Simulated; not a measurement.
# C3H3NS (thiazole) at CCSD(T)/6-31G(d) (spherical functions)

Aim: the electronic atomisation energy of C3H3NS (thiazole) at CCSD(T)/6-31G* (spherical functions), from 5 runs. 

The calculation is run with an electronic-structure code.

74 further runs of the same task are left out: 74 set aside as unsound or not needed.

### Step 1. The structure to begin with

C3H3NS has 8 atoms, charge 0, and is taken as a singlet. As SMILES, `c1cscn1`. The shape is that of a PBE0-D4/def2-TZVP optimisation.

Bond lengths: C1–C2 1.361 Å, C2–S3 1.704 Å, S3–C4 1.716 Å, C1–N5 1.363 Å, C4–N5 1.296 Å, C1–H6 1.082 Å, C2–H7 1.079 Å, C4–H8 1.082 Å. Some angles: C1–C2–S3 109.5°, C2–C1–N5 115.8°, C2–S3–C4 89.4°, S3–C4–N5 115.0°, C1–N5–C4 110.4°, C1–C2–H7 128.7°, S3–C2–H7 121.8°, C2–C1–H6 124.8°, N5–C1–H6 119.4°, S3–C4–H8 121.0°.

### Step 2. A single-point energy at CCSD(T)/6-31G(d) (spherical functions)

Contents of run.yaml:

```yaml
crystal:
  periodic: [false, false, false]
  atoms:
    - {symbol: C, position_ang: [-0.315900, 0.794600, 0.466600]}
    - {symbol: C, position_ang: [0.996500, 0.480400, 0.288700]}
    - {symbol: S, position_ang: [1.117900, -0.982000, -0.578300]}
    - {symbol: C, position_ang: [-0.594400, -1.067400, -0.640100]}
    - {symbol: "N", position_ang: [-1.212700, -0.085900, -0.061700]}
    - {symbol: H, position_ang: [-0.675700, 1.673200, 0.985500]}
    - {symbol: H, position_ang: [1.870300, 1.021500, 0.615600]}
    - {symbol: H, position_ang: [-1.093800, -1.891400, -1.132100]}
basis:
  gaussian:
    orbitals: 6-31G_st_-spherical.json
magnetization:
  spin_polarized: false
  initial_magnetization: 0
accuracy: high
scf:
  omitted_lower_state_checks: [cluster_reference, increment]
correlation:
  method: ccsd_t
  frozen_orbitals: {C: 1, H: 0, "N": 1, S: 5}
```

The basis set 6-31G* is read from a file made from the Basis Set Exchange's data (not shown).

The run is started by

```
$ dft run run.yaml --threads 1 --pin off --max-ram 3480MiB --events-out events.jsonl --progress --plain --runs-dir runs
```

Output:

```text
Warning: RAYON_NUM_THREADS=1 ignored (pool sized by the plan → 1); use --threads N
[... 11 lines left out ...]
9 core orbitals not correlated: weight in the atoms' cores, before any rotation towards them, 1.000 or more for the frozen orbitals, at most 0.000 for the correlated occupied ones
[... 25 lines left out ...]
Total energy: -15456.20467530 eV, -568.0050452254 hartree
Checks for a lower state left out: cluster_reference, increment
```

It took 17 s on 1 thread of Arm Neoverse V1, shared host; peak memory 0.42 GiB.

### Step 3. The C atom at the same level

Contents of molecule.yaml:

```yaml
crystal:
  periodic: [false, false, false]
  atoms:
    - {symbol: C, position_ang: [0.000000, 0.000000, 0.000000]}
basis:
  gaussian:
    orbitals: 6-31G_st_-spherical.json
magnetization:
  spin_polarized: true
  initial_magnetization: 2
correlation:
  method: ccsd_t
  frozen_orbitals: {C: 1}
accuracy: high
scf:
  omitted_lower_state_checks: [cluster_reference, increment]
```

The basis set 6-31G* is read from a file made from the Basis Set Exchange's data (not shown).

Run the same way, it converges to -37.75128 Eh (log not shown).

### Step 4. The H atom: a single-point energy at UHF/6-31G(d) (spherical functions)

Contents of run.yaml:

```yaml
basis:
  gaussian:
    orbitals: "6-31G*"
crystal:
  periodic: [false, false, false]
  atoms:
    - {symbol: H, position_ang: [0.000000, 0.000000, 0.000000]}
magnetization:
  spin_polarized: true
  initial_magnetization: 1
hamiltonian:
  xc: hf
accuracy: high
```

Run the same way, it converges to -0.49823 Eh (log not shown).

### Step 5. The N atom at the same level

Contents of run.yaml:

```yaml
basis:
  gaussian: {orbitals: 6-31G_st_-spherical.json}
crystal:
  periodic: [false, false, false]
  atoms:
    - symbol: "N"
      position_ang: [0.000000, 0.000000, 0.000000]
magnetization: {spin_polarized: true, initial_magnetization: 3}
correlation: {method: ccsd_t, frozen_orbitals: {"N": 1}}
accuracy: high
scf: {omitted_lower_state_checks: [cluster_reference, increment]}
```

The basis set 6-31G* is read from a file made from the Basis Set Exchange's data (not shown).

Run the same way, it converges to -54.47214 Eh (log not shown).

### Step 6. The S atom at the same level

Contents of job.yaml:

```yaml
crystal:
  periodic: [false, false, false]
  atoms:
    - {symbol: S, position_ang: [0.000000, 0.000000, 0.000000]}
basis:
  gaussian:
    orbitals: 6-31G_st_-spherical.json
accuracy: high
magnetization:
  spin_polarized: true
  initial_magnetization: 2
scf:
  omitted_lower_state_checks: [cluster_reference, increment]
correlation:
  method: ccsd_t
  frozen_orbitals: {S: 5}
```

The basis set 6-31G* is read from a file made from the Basis Set Exchange's data (not shown).

Run the same way, it converges to -397.56991 Eh (log not shown).

### Step 7. Results

At CCSD(T)/6-31G* (spherical functions), 9 core orbitals frozen:

| quantity | value |
| --- | --- |
| molecule: total energy | -568.00505 Eh |
| molecule: correlation energy (9 core orbitals frozen) | -719.6 mEh |
| molecule: (T) correction | -30.77 mEh |
| molecule: T1 diagnostic | 0.015 |
| C atom: total energy | -37.75128 Eh |
| C atom: correlation energy (1 core orbital frozen) | -70.7 mEh |
| C atom: (T) correction | -0.92 mEh |
| C atom: ⟨S²⟩ of the reference determinant | 2.005 |
| C atom: T1 diagnostic | 0.006 |
| H atom: total energy | -0.49823 Eh |
| H atom: ⟨S²⟩ | 0.750 |
| N atom: total energy | -54.47214 Eh |
| N atom: correlation energy (1 core orbital frozen) | -87.1 mEh |
| N atom: (T) correction | -0.65 mEh |
| N atom: ⟨S²⟩ of the reference determinant | 3.755 |
| N atom: T1 diagnostic | 0.004 |
| S atom: total energy | -397.56991 Eh |
| S atom: correlation energy (5 core orbitals frozen) | -95.3 mEh |
| S atom: (T) correction | -1.34 mEh |
| S atom: ⟨S²⟩ of the reference determinant | 2.006 |
| S atom: T1 diagnostic | 0.006 |
| electronic atomisation energy | 33.047 eV |

In words: Taking the molecule apart into free atoms costs 33.05 eV (3189 kJ/mol), before zero-point energy and without spin-orbit coupling. The restricted solution (molecule) is unstable to spin breaking: an unrestricted one lies lower. The triples (molecule) make up 4.3 % of the correlation energy. The triples (C atom) make up 1.3 % of the correlation energy. The triples (N atom) make up 0.7 % of the correlation energy. The triples (S atom) make up 1.4 % of the correlation energy.
